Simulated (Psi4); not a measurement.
# CH6O3Sn (SMILES C[Sn](O)(O)O) at MP2/def2-SVP (core potential)

What is the vertical singlet–triplet gap of CH6O3Sn at MP2/def2-SVP (core potential)? 

The results are computed with Psi4 1.11.

2 further runs of the same task are left out: 2 set aside as unsound or not needed. Runs told in other sessions of the task aren't counted.

### 1 Starting point

The species is CH6O3Sn (11 atoms), meant as a singlet with charge 0. SMILES: `C[Sn](O)(O)O`. The coordinates come from a PBE0-D4/def2-TZVP relaxation. This is one conformer, not always the lowest.

Bond lengths: C1–Sn2 2.109 Å, Sn2–O3 1.959 Å, Sn2–O4 1.959 Å, Sn2–O5 1.959 Å, C1–H6 1.089 Å, C1–H7 1.089 Å, C1–H8 1.089 Å, O3–H9 0.961 Å, O4–H10 0.961 Å, O5–H11 0.961 Å. Some angles: C1–Sn2–O3 112.6°, C1–Sn2–O4 112.6°, C1–Sn2–O5 112.6°, O3–Sn2–O4 106.2°, O3–Sn2–O5 106.2°, O4–Sn2–O5 106.2°, Sn2–C1–H6 109.0°, Sn2–C1–H7 109.1°, Sn2–C1–H8 109.0°, Sn2–O3–H9 111.8°.

### 2 A single-point energy at MP2/def2-SVP (core potential)

job.inp

```
memory 2200 mb

molecule {
  0 1
  C     -1.634780     0.821450     0.161210
  Sn     0.242220    -0.121540    -0.023890
  O      0.658370    -1.274060     1.505120
  O      1.718000     1.160190    -0.160160
  O      0.358560    -1.259930    -1.614460
  H     -1.512400     1.751180     0.714920
  H     -2.026840     1.031120    -0.832930
  H     -2.314250     0.158830     0.695300
  H      1.532360    -1.093390     1.861260
  H      2.293460     0.964390    -0.904370
  H      0.685300    -2.138250    -1.402000
  symmetry c1
}

set {
  puream true
  e_convergence 1e-09
  d_convergence 1e-08
  scf_type pk
  num_frozen_docc 8
  mp2_type conv
}

e_tot, wfn = energy("mp2/def2-SVP", return_wfn=True)
```

The run is started by

```
$ psi4 -i job.inp -o job.out -n 1
```

job.out:

```text
[...]
    !!!  WARNING: ECP capability is in beta. Please check occupations closely.  !!!
[...]
  Running in c1 symmetry.
[...]
  Nuclear repulsion =  302.222051701947294
[...]
  Multiplicity = 1
[...]
  Nalpha       = 29
  Nbeta        = 29
[...]
    Number of basis functions: 112
[...]
   @RHF iter   1:  -478.81177104359767   -2.74523e+00   7.59754e-03 ADIIS/DIIS
[...]
   @RHF iter  12:  -479.12303449594452   -1.13687e-11   5.48724e-09 DIIS
[...]
    Orbital Energies [Eh]
    ---------------------
    Doubly Occupied:
       1A    -20.538037     2A    -20.538028     3A    -20.538022
       4A    -11.250301     5A     -5.893100     6A     -4.085037
       7A     -4.085036     8A     -4.082929     9A     -1.383163
      10A     -1.383159    11A     -1.360762    12A     -1.350447
      13A     -1.350444    14A     -1.283736    15A     -1.242961
      16A     -1.242959    17A     -0.947014    18A     -0.699240
      19A     -0.646699    20A     -0.646683    21A     -0.580808
      22A     -0.580800    23A     -0.566267    24A     -0.511332
      25A     -0.508168    26A     -0.508146    27A     -0.474047
      28A     -0.474036    29A     -0.438823
[...]
  @RHF Final Energy:  -479.12303449594452
   => Energetics <=
    Nuclear Repulsion Energy =            302.2220517019472936
    One-Electron Energy =               -1344.3098019675071555
    Two-Electron Energy =                 562.9647157696153954
    Total Energy =                       -479.1230344959444665
[...]
 Multipole Moments:
 ------------------------------------------------------------------------------------
     Multipole            Electronic (a.u.)      Nuclear  (a.u.)        Total (a.u.)
 ------------------------------------------------------------------------------------
 L = 1.  Multiply by 2.5417464519 to convert [e a0] to [Debye]
 Dipole X            :          0.1544621           -0.2015278           -0.0470657
 Dipole Y            :         -0.0749072            0.0980447            0.0231375
 Dipole Z            :         -0.0166438            0.0208691            0.0042253
 Magnitude           :                                                    0.0526153
[...]
	SCS-MP2 Total Energy (a.u.)        :  -479.93093399474793
	SOS-MP2 Total Energy (a.u.)        :  -479.85902458410789
	SCSN-MP2 Total Energy (a.u.)       :  -479.50271618412381
[...]
	SOS-PI-MP2 Total Energy (a.u.)     :  -479.98168959880178
[...]
	MP2 Total Energy (a.u.)            :  -479.95208780133402
[...]
```

Run time: 8.7 s. Hardware: 1 thread of Intel Xeon 6975P-C (Granite Rapids), shared host; peak memory 0.85 GiB.

### 3 The triplet at the same level

calc.py

```python
import psi4

psi4.set_memory(2200000000)
psi4.set_num_threads(1)
psi4.core.set_output_file('psi4.out', False)

m = psi4.geometry("""
0 3
C     -3.08928647     1.55231553     0.30464275
Sn     0.45772946    -0.22967731    -0.04514556
O      1.24413899    -2.40762447     2.84426458
O      3.24654948     2.19244135    -0.30265854
O      0.67758020    -2.38092264    -3.05088724
H     -2.85802179     3.30925059     1.35100300
H     -3.83017250     1.94853440    -1.57400958
H     -4.37329868     0.30014520     1.31392657
H      2.89574072    -2.06620765     3.51727165
H      4.33401128     1.82243298    -1.70901162
H      1.29502931    -4.04070689    -2.64939603
units au
symmetry c1
""")

psi4.set_options({
    'reference': 'uhf',
    'puream': True,
    'e_convergence': 1e-09,
    'd_convergence': 1e-08,
    'scf_type': 'pk',
    'num_frozen_docc': 8,
    'mp2_type': 'conv',
    'maxiter': 100,
})

e_tot, wfn = psi4.energy('mp2/def2-SVP', return_wfn=True)
print(f'total energy {e_tot:.8f} hartree = {e_tot * 27.211386:.5f} eV')
```

The run is started by

```
$ python calc.py
```

psi4.out:

```text
[...]
    !!!  WARNING: ECP capability is in beta. Please check occupations closely.  !!!
[...]
  Running in c1 symmetry.
[...]
  Nuclear repulsion =  302.222051869139761
[...]
  Multiplicity = 3
[...]
  Nalpha       = 30
  Nbeta        = 28
[...]
    Number of basis functions: 112
[...]
   @UHF iter   1:  -478.52292173499592   -2.41190e+00   7.63491e-03 ADIIS/DIIS
[...]
   @UHF iter  20:  -478.85952874506489   -1.72236e-11   9.98098e-09 DIIS
[...]
   @S^2 Observed:                2.024514035E+00
[...]
    Orbital Energies [Eh]
    ---------------------
    Alpha Occupied:
       1A    -20.528019     2A    -20.528004     3A    -20.527990
       4A    -11.309186     5A     -5.891735     6A     -4.087172
       7A     -4.075084     8A     -4.075083     9A     -1.377933
      10A     -1.377926    11A     -1.369408    12A     -1.344639
      13A     -1.344634    14A     -1.287068    15A     -1.243887
      16A     -1.243882    17A     -1.053688    18A     -0.721563
      19A     -0.657768    20A     -0.657758    21A     -0.633708
      22A     -0.633696    23A     -0.596125    24A     -0.555687
      25A     -0.513884    26A     -0.513860    27A     -0.481689
      28A     -0.473304    29A     -0.473286    30A     -0.159374
    Alpha Virtual:
[...]
  @UHF Final Energy:  -478.85952874506489
   => Energetics <=
    Nuclear Repulsion Energy =            302.2220518691397615
    One-Electron Energy =               -1344.0916365954165030
    Two-Electron Energy =                 563.0100559812119627
    Total Energy =                       -478.8595287450648357
  UHF NO Occupations:
  HONO-2 :   28  A 1.9964577
  HONO-1 :   29  A 1.0000000
  HONO-0 :   30  A 1.0000000
  LUNO+0 :   31  A 0.0035423
  LUNO+1 :   32  A 0.0035340
[...]
 Multipole Moments:
 ------------------------------------------------------------------------------------
     Multipole            Electronic (a.u.)      Nuclear  (a.u.)        Total (a.u.)
 ------------------------------------------------------------------------------------
 L = 1.  Multiply by 2.5417464519 to convert [e a0] to [Debye]
 Dipole X            :         -0.7386275           -0.2015277           -0.9401552
 Dipole Y            :          0.3733748            0.0980446            0.4714194
 Dipole Z            :          0.0721653            0.0208691            0.0930344
 Magnitude           :                                                    1.0558331
[...]
	SCS-MP2 Total Energy (a.u.)        :  -479.66162621526166
	SOS-MP2 Total Energy (a.u.)        :  -479.58824496052750
	SCSN-MP2 Total Energy (a.u.)       :  -479.24698177006121
[...]
	SOS-PI-MP2 Total Energy (a.u.)     :  -479.70969766310458
[...]
	MP2 Total Energy (a.u.)            :  -479.68693602215285
[...]
```

On the terminal:

```text
total energy -479.68693602 hartree = -13052.94638 eV
```

Run time: 12 s. Hardware: 1 thread of Intel Xeon 6975P-C (Granite Rapids), shared host; peak memory 0.86 GiB.

### 4 Outcome

At MP2/def2-SVP (core potential), 8 core orbitals frozen:

```
                                                           quantity          value
                                              singlet: total energy  -479.95209 Eh
                       singlet: HOMO energy (Hartree–Fock orbitals)      -11.94 eV
                       singlet: LUMO energy (Hartree–Fock orbitals)        3.11 eV
                     singlet: HOMO–LUMO gap (Hartree–Fock orbitals)       15.05 eV
               singlet: correlation energy (8 core orbitals frozen)     -829.1 mEh
                                              triplet: total energy  -479.68694 Eh
triplet: HOMO energy (Hartree–Fock orbitals) (highest over α and β)       -4.34 eV
 triplet: LUMO energy (Hartree–Fock orbitals) (lowest over α and β)       -2.70 eV
               triplet: correlation energy (8 core orbitals frozen)     -827.4 mEh
                         triplet: ⟨S²⟩ of the reference determinant          2.025
                   vertical energy of the triplet above the singlet       7.215 eV
```

What this shows: At this shape the triplet lies 7.22 eV (166 kcal/mol) above the singlet.
